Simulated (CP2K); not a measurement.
# C3H5Ga (SMILES C#[C][GaH][CH3]) at BLYP-D3(BJ)/DZVP-MOLOPT-SR-GTH (core potential)

What is the energy change on altering one bond length of C3H5Ga at BLYP-D3(BJ)/DZVP-MOLOPT-SR-GTH (core potential)? 

The results are computed with CP2K 2026.2.

1 further run of the same task is left out (set aside as unsound or not needed).

## 1. The molecule

C3H5Ga: 9 atoms, total charge 0, spin state singlet. SMILES: `C#[C][GaH][CH3]`. The shape is that of a PBE0-D4/def2-TZVP optimisation.

Bond lengths: C1–C2 1.210 Å, C2–Ga3 1.925 Å, Ga3–C4 1.958 Å, C1–H5 1.066 Å, Ga3–H6 1.564 Å, C4–H7 1.093 Å, C4–H8 1.090 Å, C4–H9 1.094 Å. Some angles: C1–C2–Ga3 179.3°, C2–Ga3–C4 117.4°, C2–C1–H5 179.8°, C2–Ga3–H6 117.1°, C4–Ga3–H6 125.5°, Ga3–C4–H7 109.9°, Ga3–C4–H8 112.6°, Ga3–C4–H9 109.4°, H7–C4–H8 109.1°, H7–C4–H9 106.9°.

## 2. The energy at BLYP-D3(BJ)/DZVP-MOLOPT-SR-GTH (core potential)

Input file mol.inp:

```
&GLOBAL
    PROJECT_NAME mol
    RUN_TYPE ENERGY
    PRINT_LEVEL MEDIUM
&END

&FORCE_EVAL
    METHOD QS
    &DFT
        BASIS_SET_FILE_NAME BASIS_MOLOPT
        POTENTIAL_FILE_NAME GTH_POTENTIALS
        &QS
            METHOD GPW
            EPS_DEFAULT 1.0E-10
        &END
        # real-space grids
        &MGRID
            CUTOFF 400
            REL_CUTOFF 50
            NGRIDS 4
        &END
        # isolated system
        &POISSON
            PERIODIC NONE
            POISSON_SOLVER MULTIPOLE
        &END
        &SCF
            SCF_GUESS ATOMIC
            EPS_SCF 1.0E-06
            MAX_SCF 50
            &OT
                MINIMIZER DIIS
                PRECONDITIONER FULL_SINGLE_INVERSE
            &END
            &OUTER_SCF
                EPS_SCF 1.0E-06
                MAX_SCF 5
            &END
        &END
        # exchange and correlation
        &XC
            &XC_FUNCTIONAL BLYP
            &END
            &VDW_POTENTIAL
                POTENTIAL_TYPE PAIR_POTENTIAL
                &PAIR_POTENTIAL
                    TYPE DFTD3(BJ)
                    PARAMETER_FILE_NAME dftd3.dat
                    REFERENCE_FUNCTIONAL BLYP
                    R_CUTOFF 15
                &END
            &END
        &END
        &PRINT
            &MOMENTS
                PERIODIC F
                REFERENCE COM
                MAX_MOMENT 1
            &END
            &MO_CUBES
                NLUMO 5
                NHOMO -1
                WRITE_CUBE F
            &END
            &HIRSHFELD OFF
            &END
        &END
    &END
    &SUBSYS
        # box in angstrom
        &CELL
            ABC 10.9 10.7 12.1
            PERIODIC NONE
        &END
        &COORD
            UNIT bohr
            C      2.8321325     1.5435283    -4.0415573
            C      1.7952398     1.4082239    -2.0084009
            Ga     0.1300132     1.1550006     1.2164167
            C     -1.9579452    -1.8377587     1.8262313
            H      3.7486497     1.6688171    -5.8318838
            H      0.5529339     3.3695707     3.1284416
            H     -0.8530224    -3.5473939     1.4779548
            H     -2.7121349    -1.9016314     3.7416577
            H     -3.5356776    -1.8585456     0.4913288
        &END
        &TOPOLOGY
            &CENTER_COORDINATES
            &END
        &END
        &KIND C
            BASIS_SET DZVP-MOLOPT-SR-GTH-q4
            POTENTIAL GTH-BLYP-q4
        &END
        &KIND Ga
            BASIS_SET DZVP-MOLOPT-SR-GTH-q13
            POTENTIAL GTH-BLYP-q13
        &END
        &KIND H
            BASIS_SET DZVP-MOLOPT-SR-GTH-q1
            POTENTIAL GTH-BLYP-q1
        &END
    &END
&END
```

Command:

```sh
$ OMP_NUM_THREADS=1 cp2k.psmp -i mol.inp > mol.out 2>&1
```

Standard output:

```text
CP2K| version string:                                       CP2K version 2026.2
[...]
 GLOBAL| Method name                                                        CP2K
[...]
 GLOBAL| Run type                                                         ENERGY
[...]
 DFT| Spin restricted Kohn-Sham (RKS) calculation                            RKS
 DFT| Multiplicity                                                             1
[...]
 DFT| Charge                                                                   0
[...]
 FUNCTIONAL| BECKE88:
 FUNCTIONAL| LYP:
[...]
 QS| Method:                                                                 GPW
[...]
 QS| Density cutoff [a.u.]:                                                200.0
[...]
 QS| Relative density cutoff [a.u.]:                                        25.0
[...]
                             - Atoms:                                          9
[...]
                             - Spherical basis functions:                     89
[...]
 Number of electrons:                                                         30
[...]
     1 OT DIIS     0.80E-01    1.9     0.18557056       -91.2723254194 -9.13E+01
[...]
    42 OT DIIS     0.80E-01    2.1     0.00000090       -94.2772720422 -6.95E-10
  *** SCF run converged in    42 steps ***
[...]
  Overlap energy of the core charge distribution:               0.00001370387075
  Self energy of the core charge distribution:               -144.39925494671292
  Core Hamiltonian energy:                                     44.24508017137006
  Hartree energy:                                              22.88875471432438
  Exchange-correlation energy:                                -16.99996526896189
  Dispersion energy:                                           -0.01190041609357
  Total energy:                                               -94.27727204220317
[...]
                     Mulliken Population Analysis
 #  Atom  Element  Kind  Atomic population                           Net charge
       1     C        1          3.949170                              0.050830
       2     C        1          4.008985                             -0.008985
       3     Ga       2         13.014875                             -0.014875
       4     C        1          4.308413                             -0.308413
       5     H        3          0.976413                              0.023587
       6     H        3          0.917246                              0.082754
       7     H        3          0.941137                              0.058863
       8     H        3          0.942480                              0.057520
       9     H        3          0.941281                              0.058719
 # Total charge                             30.000000                  0.000000
[...]
  Dipole moment [Debye]
    X= -0.3354746E+00 Y= -0.5516449E+00 Z= -0.6076510E-01  Total=      0.6484965
[...]
 HOMO - LUMO gap [eV] :    3.966652
 ENERGY| Total FORCE_EVAL ( QS ) energy [hartree]            -94.277272042203165
[...]
```

Run time: 92 s. Hardware: 1 thread of Intel Xeon at 2.80GHz (Skylake/Cascade Lake), shared host; peak memory 1.1 GiB.

## 3. The distorted shape, same level

Input file molecule.xyz:

```xyz
9

C      0.797045     1.902464    -1.917535
C      0.248345     1.830864    -0.841635
Ga    -0.632855     1.696864     0.864865
C     -1.737755     0.113164     1.187565
H      1.282045     1.968764    -2.864935
H     -0.409055     2.868764     1.876665
H     -0.451400    -1.877200     0.782100
H     -2.136855     0.079364     2.201165
H     -2.572655     0.102164     0.481165
```

Input file qs.inp:

```
&GLOBAL
   PROJECT_NAME qs
   RUN_TYPE ENERGY
   PRINT_LEVEL MEDIUM
&END GLOBAL

&FORCE_EVAL
   METHOD QUICKSTEP
   &DFT
      BASIS_SET_FILE_NAME BASIS_MOLOPT
      POTENTIAL_FILE_NAME GTH_POTENTIALS
      &QS
         METHOD GPW
         EPS_DEFAULT 1.0E-10
      &END QS
      &MGRID
         CUTOFF 400
         REL_CUTOFF 50
         NGRIDS 4
      &END MGRID
      &POISSON
         PERIODIC NONE
         POISSON_SOLVER MULTIPOLE
      &END POISSON
      &SCF
         SCF_GUESS ATOMIC
         EPS_SCF 1.0E-06
         MAX_SCF 50
         &OT
            MINIMIZER CG
            PRECONDITIONER FULL_ALL
         &END OT
         &OUTER_SCF
            EPS_SCF 1.0E-06
            MAX_SCF 8
         &END OUTER_SCF
      &END SCF
      &XC
         &XC_FUNCTIONAL BLYP
         &END XC_FUNCTIONAL
         &VDW_POTENTIAL
            POTENTIAL_TYPE PAIR_POTENTIAL
            &PAIR_POTENTIAL
               TYPE DFTD3(BJ)
               PARAMETER_FILE_NAME dftd3.dat
               REFERENCE_FUNCTIONAL BLYP
               R_CUTOFF 15
            &END PAIR_POTENTIAL
         &END VDW_POTENTIAL
      &END XC
      &PRINT
         &MOMENTS
            PERIODIC F
            REFERENCE COM
            MAX_MOMENT 1
         &END MOMENTS
         &MO_CUBES
            NLUMO 1
            NHOMO -1
            WRITE_CUBE F
         &END MO_CUBES
         &HIRSHFELD OFF
         &END HIRSHFELD
      &END PRINT
   &END DFT
   &SUBSYS
      &CELL
         ABC 10.9 11.7 12.1
         PERIODIC NONE
      &END CELL
      &TOPOLOGY
         COORD_FILE_NAME molecule.xyz
         COORD_FILE_FORMAT XYZ
         &CENTER_COORDINATES
         &END CENTER_COORDINATES
      &END TOPOLOGY
      &KIND C
         BASIS_SET DZVP-MOLOPT-SR-GTH-q4
         POTENTIAL GTH-BLYP-q4
      &END KIND
      &KIND Ga
         BASIS_SET DZVP-MOLOPT-SR-GTH-q13
         POTENTIAL GTH-BLYP-q13
      &END KIND
      &KIND H
         BASIS_SET DZVP-MOLOPT-SR-GTH-q1
         POTENTIAL GTH-BLYP-q1
      &END KIND
   &END SUBSYS
&END FORCE_EVAL
```

Command:

```sh
$ OMP_NUM_THREADS=1 cp2k.psmp -i qs.inp > qs.out 2>&1
```

Standard output:

```text
CP2K| version string:                                       CP2K version 2026.2
[...]
 GLOBAL| Method name                                                        CP2K
[...]
 GLOBAL| Run type                                                         ENERGY
[...]
 DFT| Spin restricted Kohn-Sham (RKS) calculation                            RKS
 DFT| Multiplicity                                                             1
[...]
 DFT| Charge                                                                   0
[...]
 FUNCTIONAL| BECKE88:
 FUNCTIONAL| LYP:
[...]
 QS| Method:                                                                 GPW
[...]
 QS| Density cutoff [a.u.]:                                                200.0
[...]
 QS| Relative density cutoff [a.u.]:                                        25.0
[...]
                             - Atoms:                                          9
[...]
                             - Spherical basis functions:                     89
[...]
 Number of electrons:                                                         30
[...]
     1 OT CG       0.15E+00    2.0     0.17333577       -91.0708530347 -9.11E+01
[...]
    10 OT CG       0.76E-01    2.2     0.00000081       -94.0947890232 -2.18E-10
  *** SCF run converged in    10 steps ***
[...]
  Overlap energy of the core charge distribution:               0.00001342128909
  Self energy of the core charge distribution:               -144.39925494671292
  Core Hamiltonian energy:                                     44.02717447666350
  Hartree energy:                                              23.14577549622337
  Exchange-correlation energy:                                -16.85604771907709
  Dispersion energy:                                           -0.01244975161364
  Total energy:                                               -94.09478902322770
[...]
                     Mulliken Population Analysis
 #  Atom  Element  Kind  Atomic population                           Net charge
       1     C        1          3.952108                              0.047892
       2     C        1          4.006627                             -0.006627
       3     Ga       2         13.172215                             -0.172215
       4     C        1          4.211768                             -0.211768
       5     H        3          0.977073                              0.022927
       6     H        3          0.912773                              0.087227
       7     H        3          0.836257                              0.163743
       8     H        3          0.965259                              0.034741
       9     H        3          0.965919                              0.034081
 # Total charge                             30.000000                 -0.000000
[...]
  Dipole moment [Debye]
    X= -0.3269113E+00 Y= -0.9656689E+00 Z=  0.1205472E-01  Total=      1.0195748
[...]
 HOMO - LUMO gap [eV] :    2.363792
 ENERGY| Total FORCE_EVAL ( QS ) energy [hartree]            -94.094789023227705
[...]
```

Wall time 3.5 min (1 thread of Intel Xeon at 2.80GHz (Skylake/Cascade Lake), shared host); peak memory 1.2 GiB.

## 4. Outcome

Level: BLYP-D3(BJ)/DZVP-MOLOPT-SR-GTH (core potential).

| quantity | value |
| --- | --- |
| first shape: total energy | -94.27727 Eh |
| first shape: dipole moment | 0.65 D |
| first shape: HOMO energy | -6.17 eV |
| first shape: LUMO energy | -2.21 eV |
| first shape: HOMO–LUMO gap | 3.97 eV |
| first shape: dispersion energy | -31.24 kJ/mol |
| distorted shape: total energy | -94.09479 Eh |
| distorted shape: dipole moment | 1.02 D |
| distorted shape: HOMO energy | -5.76 eV |
| distorted shape: LUMO energy | -3.39 eV |
| distorted shape: HOMO–LUMO gap | 2.36 eV |
| distorted shape: dispersion energy | -32.69 kJ/mol |
| energy change with the C4–H7 bond stretched from 1.093 to 2.404 Å | 4.966 eV |

What this shows: One bond (distorted shape) is far stretched, which a spin-restricted single reference describes badly; a broken-symmetry solution may lie lower. With the C4–H7 bond stretched from 1.093 to 2.404 Å the energy rises by 4.97 eV (115 kcal/mol). The first shape isn't relaxed at this level, so the change isn't measured from a minimum. A restricted reference can't describe the breaking bond well at this length.
